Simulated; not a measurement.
# ZrTiSe3: one candidate of a structure search

Where does this trial cell of ZrTiSe3 go when cell and atoms are let free?

Method: DFT PBE, scalar-relativistic, plane waves, PAW.

**1. The starting structure**

Symmetry: Pm-3m, No. 221, cubic system. Conventional cell: a = 4.545 Å, b = 4.545 Å, c = 4.545 Å, α = 90.00°, β = 90.00°, γ = 90.00°. Zr (site symmetry m-3m) is surrounded by 6 Se at 2.27 Å. Ti (site symmetry m-3m) has 12 Se at 3.21 Å in its first shell of neighbours. Se (site symmetry 4/mmm) is surrounded by 2 Zr at 2.27 Å and 4 Ti at 3.21 Å.

As a file:

```cif
data_structure
_symmetry_space_group_name_H-M 'P 1'
_symmetry_Int_Tables_number 1
_cell_length_a 4.5446
_cell_length_b 4.5446
_cell_length_c 4.5446
_cell_angle_alpha 90.000
_cell_angle_beta 90.000
_cell_angle_gamma 90.000
_cell_volume 93.86
loop_
_atom_site_label
_atom_site_type_symbol
_atom_site_fract_x
_atom_site_fract_y
_atom_site_fract_z
_atom_site_occupancy
Zr1 Zr 0.00000 0.00000 0.00000 1
Ti1 Ti 0.50000 0.50000 0.50000 1
Se1 Se 0.00000 0.00000 0.50000 1
Se2 Se 0.50000 0.00000 0.00000 1
Se3 Se 0.00000 0.50000 0.00000 1
```

A structure generator made this guess: species swapped into a database cell of TiCdO3 (Pm-3m, No. 221), with Zr on the Cd sites and Se on the O sites. Lengths come from tabulated atomic sizes and are only a guess.

**2. Probe: one point on a coarse mesh**

The input, input.yaml:

```yaml
crystal:
  lattice:
    - [4.54462432, 0.0, 0.0]
    - [0.0, 4.54462432, 0.0]
    - [0.0, 0.0, 4.54462432]
  atoms:
    - { symbol: Zr, position: [0.0, 0.0, 0.0] }
    - { symbol: Ti, position: [0.5, 0.5, 0.5], spin: 1.0 }
    - { symbol: Se, position: [0.0, 0.0, 0.5] }
    - { symbol: Se, position: [0.5, 0.0, 0.0] }
    - { symbol: Se, position: [0.0, 0.5, 0.0] }
basis:
  ecutwfc: 420
kpoints:
  mp_grid: { grid: [4, 4, 4] }
hamiltonian:
  xc: pbe
scf:
  occupations: { method: gaussian, width: 0.1 }
  lower_state_search: "off"
output:
  forces: true
  stress: true
  eigenvalues: true
  populations: true
magnetization:
  spin_polarized: true
```

Command:

```bash
dft run input.yaml --threads 1 --pin off --max-ram 2560MiB --backend cpu --events-out ev --progress --plain --runs-dir out
```

The program printed (excerpt; [...] marks lines left out):

```text
[...]
SCF converged after 16 iterations
Magnetization: 1.7541 μB (36.8770 up, 35.1230 down)
Absolute magnetization: 2.3327 μB (∫|ρ↑−ρ↓|, with the PAW one-centre terms)
Spin contamination: 0.1415 ħ² per cell (⟨S²⟩ above its minimum at these occupations)
Per-site moments (μB) at R_I (Å): [(0.007853676822879449, 0.937328766), (1.771951516035918, 1.3255830532796373), (-0.060005856053432095, 0.937328766), (-0.06000585605343223, 0.937328766), (-0.06000585605343284, 0.937328766)]
Free energy (F): -23087.108643 eV
[...]
E sigma→0 (E₀):  -23087.098346 eV
Entropy (-TS):   -0.020594 eV (-4.119 meV/atom)
Fermi energy:    13.959000 eV
[...]
--- Forces (eV/Å), atoms counted from 1 ---
  atom   1  Zr    -0.00000000    -0.00000000    -0.00000000
  atom   2  Ti     0.00000000     0.00000000    -0.00000000
  atom   3  Se    -0.00000000     0.00000000    -0.00000000
  atom   4  Se    -0.00000000     0.00000000     0.00000000
  atom   5  Se    -0.00000000     0.00000000    -0.00000000
[...]
--- Stress (GPa, compression-positive) ---
       51.015690       0.000000       0.000000
        0.000000      51.015690       0.000000
        0.000000       0.000000      51.015690
  P = ⅓ Tr σ = 51.0157 GPa (510.157 kbar)
--- Band table (eV; the first three rows and the last of 20) ---
[...]
--- Löwdin populations: 5 sites ---
  site symbol       q [e]    m [muB]
     0     Zr     12.1944     0.0190
     1     Ti     11.1690     2.0588
     2     Se     16.1329    -0.1180
     3     Se     16.1329    -0.1180
     4     Se     16.1329    -0.1180
  spilling = 0.003303 (of n_electrons = 72.000000)
```

Wall time 21 s (1 thread of Intel Xeon at 2.50GHz (Skylake/Cascade Lake), shared host); peak memory 0.45 GiB.

By site:

```tsv
atom	moment in the atom's sphere (μB)	Löwdin electrons
Zr1	0.01	12.19
Ti2	1.77	11.17
Se3	-0.06	16.13
Se4	-0.06	16.13
Se5	-0.06	16.13
```

The Löwdin counts miss 0.24 of the 72 electrons, which the atomic orbitals do not span, so they are no charges.

From the probe: pressure 51.0 GPa, largest force 0.00 eV/Å, gap on this mesh none (metal). A cheap, loose relaxation comes first.

**3. Rough relaxation on the coarse mesh**

input.yaml: that of step 2 with these lines changed.

```diff
@@ -27 +27,6 @@
   spin_polarized: true
+relax:
+  adjacent_minimum: "off"
+  f_tol: 0.04
+  max_steps: 70
+  cell: { stress_tol: 0.4 }
```

Command:

```bash
dft run input.yaml --threads 1 --pin off --max-ram 2560MiB --backend cpu --events-out ev --progress --plain --runs-dir out
```

The program printed:

```text
Warning: RAYON_NUM_THREADS=1 ignored (pool sized by the plan → 1); use --threads N
Engine: dft, x86_64-unknown-linux-gnu
Pseudopotentials: kind: paw
Pseudopotential: Zr, paw, valence charge 12, recommended cutoff 420 eV (normal), Zr.paw
Pseudopotential: Ti, paw, valence charge 12, recommended cutoff 420 eV (normal), Ti.paw
Pseudopotential: Se, paw, valence charge 16, recommended cutoff 420 eV (normal), Se.paw
Functional definition: PBE
  parameter kappa = 0.804
  parameter beta = 0.06672455060314922
  exchange = pbe_x(kappa = kappa, mu = beta*pi^2/3)
  correlation = pbe_c(beta = beta)
Crystal: 5 atoms, lattice volume = 93.863 Å³
Basis set: ecut = 420 eV, 1839 PW (Γ), exchange–correlation on 64×64×64 points (8 copies of the dense FFT grid, shifted against one another)
Bands: 44, of which v1, the nominal top of the filled ones, is band 36 counted from 1 (35 counted from 0)
Symmetry: 48 space group operations
Space group: Pm-3m (ITA 221), of the structure as read, at distance tolerance 4.5e-5 Å
Magnetic group: BNS 221.92 (UNI 1594), of the structure as read, at distance tolerance 4.5e-5 Å
k-points: 10 of 64
Non-local potential: Zr, projectors of the file, l = 0: 3, l = 1: 2, l = 2: 2, l = 3: 2
Non-local potential: Ti, projectors of the file, l = 0: 3, l = 1: 2, l = 2: 3, l = 3: 1
Non-local potential: Se, projectors of the file, l = 0: 2, l = 1: 2, l = 2: 3, l = 3: 1
PAW form: soft (Blöchl's): semilocal exchange-correlation on the pseudo side does not see the compensation charge
PAW one-centre angular grid: Zr, 590 points (default); XC on 64 Gauss nodes
PAW one-centre angular grid: Ti, 590 points (default); XC on 64 Gauss nodes
PAW one-centre angular grid: Se, 590 points (default); XC on 64 Gauss nodes
Initial density: superposition of atomic densities (chi_scale 0.1, normalization cell, long waves kept (reshape's long-wave potential 0.00 eV rms))
Starting moments: Σ|m| = 1 μB on 1 of 5 sites
Initial wavefunctions: pseudopotential atomic-orbital guess
Functional: x = pbe(κ = 0.804, μ = 0.2195149727645171), c = pbe(β = 0.06672455060314922)
SCF iter   1: F=—  HF=-23091.353422 eV  |F-HF|=—  |Δ(HF+E_count)|=         —  Δρ=9.18e-2 (↑9.18e-2 ↓4.36e-2)  dr2=2.50e1  dr2_m=1.07e0  M=2.331 μB ∫|m|=2.661 μB  β_m=1.00  ethr=3.10e-3  ⟨swp⟩=6.0  Hψ=3373  notcnv=0
preconditioner: auto → Kerker (q_TF=auto, 2.610 Å⁻¹)  [metal: Δε(μ)=0.053 eV  Ē_g=6.935 eV  σ=0.100 eV  W_gap=0.29  n_scr=26 (ndim 8)  ℏωp=19.5 eV  f_vac=0.000  D(μ)=5.70/eV (n_scr^D=56)]
spin=Collinear: Kerker preconditioning applied to the charge; magnetization (m = ρ↑ − ρ↓) channel mixes plain (no charge-response kernel on spin).
SCF iter   2: F=—  HF=-23088.553698 eV  |F-HF|=—  |Δ(HF+E_count)|=    2.80e0  Δρ=4.13e-2 (↑4.13e-2 ↓2.75e-2)  dr2=8.01e0  dr2_m=3.47e-1  M=1.767 μB ∫|m|=2.050 μB  β_m=0.30  ethr=3.10e-3  ⟨swp⟩=5.4  Hψ=6046  notcnv=0  defer=6
automatic band count: the SCF goes on with 51 bands, as 44 were too few: the levels above may hold too much charge
SCF iter   3: F=—  HF=-23087.790564 eV  |F-HF|=—  |Δ(HF+E_count)|=   7.63e-1  Δρ=2.04e-2 (↑1.95e-2 ↓2.04e-2)  dr2=2.83e0  dr2_m=3.27e-2  M=1.900 μB ∫|m|=2.275 μB  β_m=0.30  ethr=3.10e-3  ⟨swp⟩=2.0  Hψ=1341  notcnv=0  defer=111
SCF iter   4: F=—  HF=-23087.120828 eV  |F-HF|=—  |Δ(HF+E_count)|=   6.70e-1  Δρ=9.91e-3 (↑8.95e-3 ↓9.91e-3)  dr2=3.02e-1  dr2_m=2.95e-2  M=1.742 μB ∫|m|=2.245 μB  β_m=0.30  ethr=3.10e-3  ⟨swp⟩=2.5  Hψ=1363  notcnv=0  defer=111
SCF iter   5: F=—  HF=-23087.106088 eV  |F-HF|=—  |Δ(HF+E_count)|=   1.47e-2  Δρ=6.15e-3 (↑5.07e-3 ↓6.15e-3)  dr2=1.09e-1  dr2_m=1.10e-2  M=1.753 μB ∫|m|=2.299 μB  β_m=1.00  ethr=4.20e-4  ⟨swp⟩=2.1  Hψ=1573  notcnv=0  defer=118
SCF iter   6: F=—  HF=-23087.101147 eV  |F-HF|=—  |Δ(HF+E_count)|=   4.94e-3  Δρ=2.17e-3 (↑2.17e-3 ↓1.79e-3)  dr2=1.39e-2  dr2_m=8.71e-4  M=1.731 μB ∫|m|=2.314 μB  β_m=0.30  ethr=1.52e-4  ⟨swp⟩=2.0  Hψ=1399  notcnv=0  defer=118
SCF iter   7: F=—  HF=-23087.105239 eV  |F-HF|=—  |Δ(HF+E_count)|=   4.09e-3  Δρ=2.14e-3 (↑2.14e-3 ↓1.49e-3)  dr2=1.11e-2  dr2_m=5.55e-4  M=1.768 μB ∫|m|=2.355 μB  β_m=1.00  ethr=1.93e-5  ⟨swp⟩=2.0  Hψ=1759  notcnv=0  defer=118
SCF iter   8: F=—  HF=-23087.106542 eV  |F-HF|=—  |Δ(HF+E_count)|=   1.30e-3  Δρ=6.79e-4 (↑6.79e-4 ↓5.73e-4)  dr2=1.47e-3  dr2_m=9.38e-5  M=1.759 μB ∫|m|=2.360 μB  β_m=0.30  ethr=1.54e-5  ⟨swp⟩=2.1  Hψ=1131  notcnv=0  defer=118
SCF iter   9: F=—  HF=-23087.107076 eV  |F-HF|=—  |Δ(HF+E_count)|=   5.34e-4  Δρ=6.04e-4 (↑6.04e-4 ↓3.50e-4)  dr2=1.02e-4  dr2_m=1.36e-4  M=1.753 μB ∫|m|=2.354 μB  β_m=0.30  ethr=2.04e-6  ⟨swp⟩=2.0  Hψ=1557  notcnv=0  defer=118
Mixer restart at iter 9: flushing history
spin-set hold released at iteration 9 (site moments contracting): the magnetisation degrees of freedom join the quasi-Newton model from the next iteration; the mixer history was flushed
SCF iter  10: F=—  HF=-23087.107698 eV  |F-HF|=—  |Δ(HF+E_count)|=   6.22e-4  Δρ=5.35e-4 (↑5.35e-4 ↓2.43e-4)  dr2=6.00e-5  dr2_m=9.21e-5  M=1.754 μB ∫|m|=2.355 μB  β_m=0.65  ethr=1.42e-7  ⟨swp⟩=3.0  Hψ=1647  notcnv=0  defer=118
SCF iter  11: F=—  HF=-23087.108646 eV  |F-HF|=—  |Δ(HF+E_count)|=   9.48e-4  Δρ=5.47e-4 (↑5.47e-4 ↓7.54e-5)  dr2=3.54e-4  dr2_m=5.81e-5  M=1.750 μB ∫|m|=2.348 μB  β_m=0.67  ethr=8.34e-8  ⟨swp⟩=2.0  Hψ=1735  notcnv=0  defer=118
SCF iter  12: F=—  HF=-23087.108686 eV  |F-HF|=—  |Δ(HF+E_count)|=   4.04e-5  Δρ=3.28e-4 (↑3.28e-4 ↓3.58e-5)  dr2=4.26e-5  dr2_m=2.23e-5  M=1.755 μB ∫|m|=2.352 μB  β_m=0.84  ethr=8.34e-8  ⟨swp⟩=2.0  Hψ=1638  notcnv=0  defer=118
SCF iter  13: F=—  HF=-23087.108640 eV  |F-HF|=—  |Δ(HF+E_count)|=   4.61e-5  Δρ=1.51e-4 (↑1.51e-4 ↓2.62e-5)  dr2=2.53e-5  dr2_m=4.43e-6  M=1.753 μB ∫|m|=2.347 μB  β_m=0.75  ethr=5.92e-8  ⟨swp⟩=2.0  Hψ=1636  notcnv=0  defer=118
SCF iter  14: F=—  HF=-23087.108642 eV  |F-HF|=—  |Δ(HF+E_count)|=   2.41e-6  Δρ=5.66e-5 (↑5.66e-5 ↓1.48e-5)  dr2=6.33e-6  dr2_m=7.01e-7  M=1.753 μB ∫|m|=2.345 μB  β_m=0.88  ethr=3.51e-8  ⟨swp⟩=2.0  Hψ=1599  notcnv=0  defer=118
SCF iter  15: F=—  HF=-23087.108643 eV  |F-HF|=—  |Δ(HF+E_count)|=   3.82e-7  Δρ=1.26e-5 (↑1.26e-5 ↓6.15e-6)  dr2=4.27e-7  dr2_m=3.22e-8  M=1.754 μB ∫|m|=2.345 μB  β_m=0.94  ethr=8.79e-9  ⟨swp⟩=1.7  Hψ=927  notcnv=0  defer=118
SCF iter  16: F=-23087.108643 eV  HF=-23087.108643 eV  |F-HF|=7.55e-9  |Δ(HF+E_count)|=   1.18e-7  Δρ=3.52e-6 (↑3.52e-6 ↓1.57e-6)  dr2=2.25e-8  dr2_m=2.40e-9  M=1.754 μB ∫|m|=2.345 μB  ethr=1.39e-10  ⟨swp⟩=8.6  Hψ=4395  notcnv=0
SCF 1 converged in 16 iterations: F = -23087.108643 eV  dr2 = 2.25e-8
relax step   1: F+E_penalty+E_count = -23087.10864291 eV  Δ(F+E_penalty+E_count) = +0.000e0 eV  max|allowed force component| = 2.272e-29 eV/Å  Δτ_max = 0.0000 Å  P = +51.016 GPa  Ω = 93.863 Å³  (16 SCF iters, dr2 threshold 1.00e-7 eV, accepted)
[... from here on, the SCF cycles and remarks between the steps are left out ...]
relax step   2: F+E_penalty+E_count = -23090.37303746 eV  Δ(F+E_penalty+E_count) = -3.264e0 eV  max|allowed force component| = 1.398e-28 eV/Å  Δτ_max = 0.0000 Å  P = +24.108 GPa  Ω = 108.270 Å³  energy of the carried Pulay correction = -3.858e-3 eV  (10 SCF iters, dr2 threshold 5.00e-7 eV, accepted)
relax step   3: F+E_penalty+E_count = -23091.86556972 eV  Δ(F+E_penalty+E_count) = -1.493e0 eV  max|allowed force component| = 5.167e-30 eV/Å  Δτ_max = 0.0000 Å  P = +7.834 GPa  Ω = 124.082 Å³  energy of the carried Pulay correction = -7.510e-3 eV  (13 SCF iters, dr2 threshold 5.00e-7 eV, accepted)
relax step   4: F+E_penalty+E_count = -23092.13507673 eV  Δ(F+E_penalty+E_count) = -2.695e-1 eV  max|allowed force component| = 6.797e-30 eV/Å  Δτ_max = 0.0000 Å  P = +1.776 GPa  Ω = 133.443 Å³  energy of the carried Pulay correction = -9.437e-3 eV  (11 SCF iters, dr2 threshold 5.00e-7 eV, accepted)
relax step   5: F+E_penalty+E_count = -23092.15267533 eV  Δ(F+E_penalty+E_count) = -1.760e-2 eV  max|allowed force component| = 1.112e-29 eV/Å  Δτ_max = 0.0000 Å  P = -0.107 GPa  Ω = 137.023 Å³  energy of the carried Pulay correction = -1.013e-2 eV  (8 SCF iters, dr2 threshold 5.00e-7 eV, accepted)
relax step   6: F+E_penalty+E_count = -23092.20860567 eV  Δ(F+E_penalty+E_count) = -5.593e-2 eV  max|allowed force component| = 3.515e-30 eV/Å  Δτ_max = 0.0000 Å  P = +0.627 GPa  Ω = 137.023 Å³  stress off target by 6.27e-1 GPa  SCF on the basis re-selected at this cell (its energy is not comparable with the rows above)  (9 SCF iters)
relax step   7: F+E_penalty+E_count = -23092.21122446 eV  Δ(F+E_penalty+E_count) = -2.619e-3 eV  max|allowed force component| = 1.361e-29 eV/Å  Δτ_max = 0.0000 Å  P = +0.076 GPa  Ω = 138.289 Å³  energy of the carried Pulay correction = -1.465e-4 eV  (7 SCF iters, dr2 threshold 5.00e-7 eV, accepted)
relax step   8: F+E_penalty+E_count = -23092.21138241 eV  Δ(F+E_penalty+E_count) = -1.579e-4 eV  max|allowed force component| = 2.787e-29 eV/Å  Δτ_max = 0.0000 Å  P = +0.075 GPa  Ω = 138.289 Å³  stress off target by 7.52e-2 GPa  SCF on the basis re-selected at this cell (its energy is not comparable with the rows above)  (6 SCF iters)
basis re-selected at this cell: Δ(F+E_penalty+E_count) = -1.579e-4 eV, ΔP = -0.001 GPa vs the last step (what re-selecting the basis moved, of the pressure what is left beyond the Pulay correction that the steps carried, after the strain that the cell walked since its last selection, with what the two solves' SCF thresholds leave and, on support functions, any second-order correction that the steps lacked; it is no measure of the basis error at this ecutwfc). This SCF's stress stands 7.52e-2 GPa from its target on what of the cell is left free (relax.cell.stress_tol is 4.00e-1 GPa) and its largest allowed force component is 2.79e-29 eV/Å (relax.f_tol is 4.00e-2 eV/Å): within both
SCF converged after 6 iterations
Magnetization: 1.9106 μB (36.9553 up, 35.0447 down)
Absolute magnetization: 2.5568 μB (∫|ρ↑−ρ↓|, with the PAW one-centre terms)
Spin contamination: 0.1909 ħ² per cell (⟨S²⟩ above its minimum at these occupations)
Per-site moments (μB) at R_I (Å): [(0.02366464279961473, 1.066570335404545), (2.0310512858217353, 1.5083582335539283), (-0.07699449972397565, 1.066570335404545), (-0.07699449972397575, 1.066570335404545), (-0.0769944997239752, 1.066570335404545)]
Free energy (F): -23092.211382 eV
Harris-Foulkes:  -23092.211382 eV  (|F-HF|=5.31e-10)
Internal energy: -23092.189913 eV  (E = F + TS)
E sigma→0 (E₀):  -23092.200648 eV
Entropy (-TS):   -0.021469 eV (-4.294 meV/atom)
Fermi energy:    8.035336 eV
--- Per-component energies (eV) ---
  E_band       = -1547.428993
  E_kinetic    = 958.446876
  E_local      = -9832.879611  (includes V_loc(G=0)·N_el)
  E_nonlocal   = -1695.460447
  E_hartree    = 4610.878175
  E_xc         = -569.689239
  E_vxc        = -604.400077  (∫ρ·V_xc dr)
  E_paw        = -9736.478277  (= ΣΔE_a)
  E_vpaw       = 405.108348  (= ΣTr[D̂ρ^β])
  E_aug_tail   = -0.001484  (compensation charges beyond the density's cutoff)
  E_ewald      = -6827.005907
  E_smearing   = -0.021469  (= −TS)
  E_closure    = -0.000000  (closes the sum)
  Σ components = -23092.211382   (vs F -23092.211382, Δ=0.00e0)
--- Forces (eV/Å), atoms counted from 1 ---
  atom   1  Zr     0.00000000    -0.00000000     0.00000000
  atom   2  Ti    -0.00000000     0.00000000    -0.00000000
  atom   3  Se     0.00000000     0.00000000     0.00000000
  atom   4  Se     0.00000000    -0.00000000    -0.00000000
  atom   5  Se     0.00000000     0.00000000    -0.00000000
  max |Σ_I F_I| component: 4.53e-29 eV/Å
--- Stress (GPa, compression-positive) ---
        0.075203       0.000000       0.000000
        0.000000       0.075203       0.000000
        0.000000       0.000000       0.075203
  P = ⅓ Tr σ = 0.0752 GPa (0.752 kbar)
--- Band table (eV; the first three rows and the last of 20) ---
  k-point 0 ↑: bands = ["-50.3682", "-41.5734", "-39.1947", "-39.1947", "-39.1947", "-39.1944", "-39.1944", "-39.1937", "-39.1897", "-39.1897", "-39.1807", "-39.1807", "-39.1807", "-39.1806", "-39.1790", "-39.1790", "-39.1790", "-26.6534", "-26.6534", "-26.6534", "-19.6569", "-19.6569", "-19.6569", "-5.3138", "-4.2868", "-4.2868", "4.4453", "4.4453", "4.4453", "6.7426", "6.7426", "6.7426", "7.2549", "7.2549", "7.3868", "7.3868", "7.3868", "7.6988", "7.6988", "7.6988", "7.7881", "8.5644", "8.5644", "8.5644", "10.2711", "10.2711", "13.3850", "13.6650", "13.6650", "14.7596", "14.7596"]
[... 3 lines left out ...]
--- Relaxed structure (6 steps of the walk, 6 accepted, 2 SCFs on fresh bases) ---
  F+E_penalty+E_count = -23092.21138241 eV   max|allowed force component| = 2.787e-29 eV/Å   (the final SCF, on the basis selected at the relaxed cell)
  cell:  # Å, volume = 138.2887 Å³
    - [5.17125011105234, 5.9643642965242203e-33, -4.686429531342272e-33]
    - [5.193992318769326e-33, 5.17125011105234, 0.0]
    - [-3.402476235084116e-33, 0.0, 5.17125011105234]
  atoms:
    - { symbol: Zr, position: [3.09007702049205e-36, 1.876118190237705e-37, -8.828791488574216e-38] }
    - { symbol: Ti, position: [0.49999999999999994, 0.49999999999999994, 0.49999999999999994] }
    - { symbol: Se, position: [1.9864780845248763e-36, -1.986478085432864e-37, 0.49999999999999994] }
    - { symbol: Se, position: [0.49999999999999994, -5.849074361272525e-37, -8.828791487296861e-38] }
    - { symbol: Se, position: [-5.559350596991767e-47, 0.49999999999999994, -8.82879148716901e-38] }
--- Löwdin populations: 5 sites ---
  site symbol       q [e]    m [muB]
     0     Zr     11.4555     0.0527
     1     Ti     10.9708     2.2154
     2     Se     16.4648    -0.1241
     3     Se     16.4648    -0.1241
     4     Se     16.4648    -0.1241
  spilling = 0.002492 (of n_electrons = 72.000000)
```

It took 2.4 min on 1 thread of Intel Xeon at 2.50GHz (Skylake/Cascade Lake), shared host; peak memory 0.54 GiB.

The steps of the relaxation:

| step | E - E(step 1) (eV/cell) | largest force component (eV/Å) | pressure (GPa) | volume (Å³) |
| --- | --- | --- | --- | --- |
| 1 | 0.0000 | 0.0000 | 51.02 | 93.86 |
| 2 | -3.2644 | 0.0000 | 24.11 | 108.27 |
| 3 | -4.7569 | 0.0000 | 7.83 | 124.08 |
| 4 | -5.0264 | 0.0000 | 1.78 | 133.44 |
| 5 | -5.0440 | 0.0000 | -0.11 | 137.02 |
| 6 | -5.1000 | 0.0000 | 0.63 | 137.02 |
| 7 | -5.1026 | 0.0000 | 0.08 | 138.29 |
| 8 | -5.1027 | 0.0000 | 0.08 | 138.29 |

Step 1 is the start. Steps 6, 8 each repeat the geometry before them on a plane-wave basis chosen anew, so the energy can jump there without any move.

|  | before | after | change |
| --- | --- | --- | --- |
| a (Å) | 4.545 | 5.171 | +13.8 % |
| b (Å) | 4.545 | 5.171 | +13.8 % |
| c (Å) | 4.545 | 5.171 | +13.8 % |
| volume (Å³/atom) | 18.77 | 27.66 | +47.3 % |
| shortest distance (Å) | 2.272 | 2.586 | +13.8 % |
| space group (0.01 Å) | Pm-3m | Pm-3m | same |

The run keeps the 48 symmetry operations of the start, so it could not have lowered the symmetry.

By site:

```tsv
atom	moment in the atom's sphere (μB)	Löwdin electrons
Zr1	0.02	11.46
Ti2	2.03	10.97
Se3	-0.08	16.46
Se4	-0.08	16.46
Se5	-0.08	16.46
```

The Löwdin counts miss 0.18 of the 72 electrons, which the atomic orbitals do not span, so they are no charges.

(Part 1 of 2 ends here.)
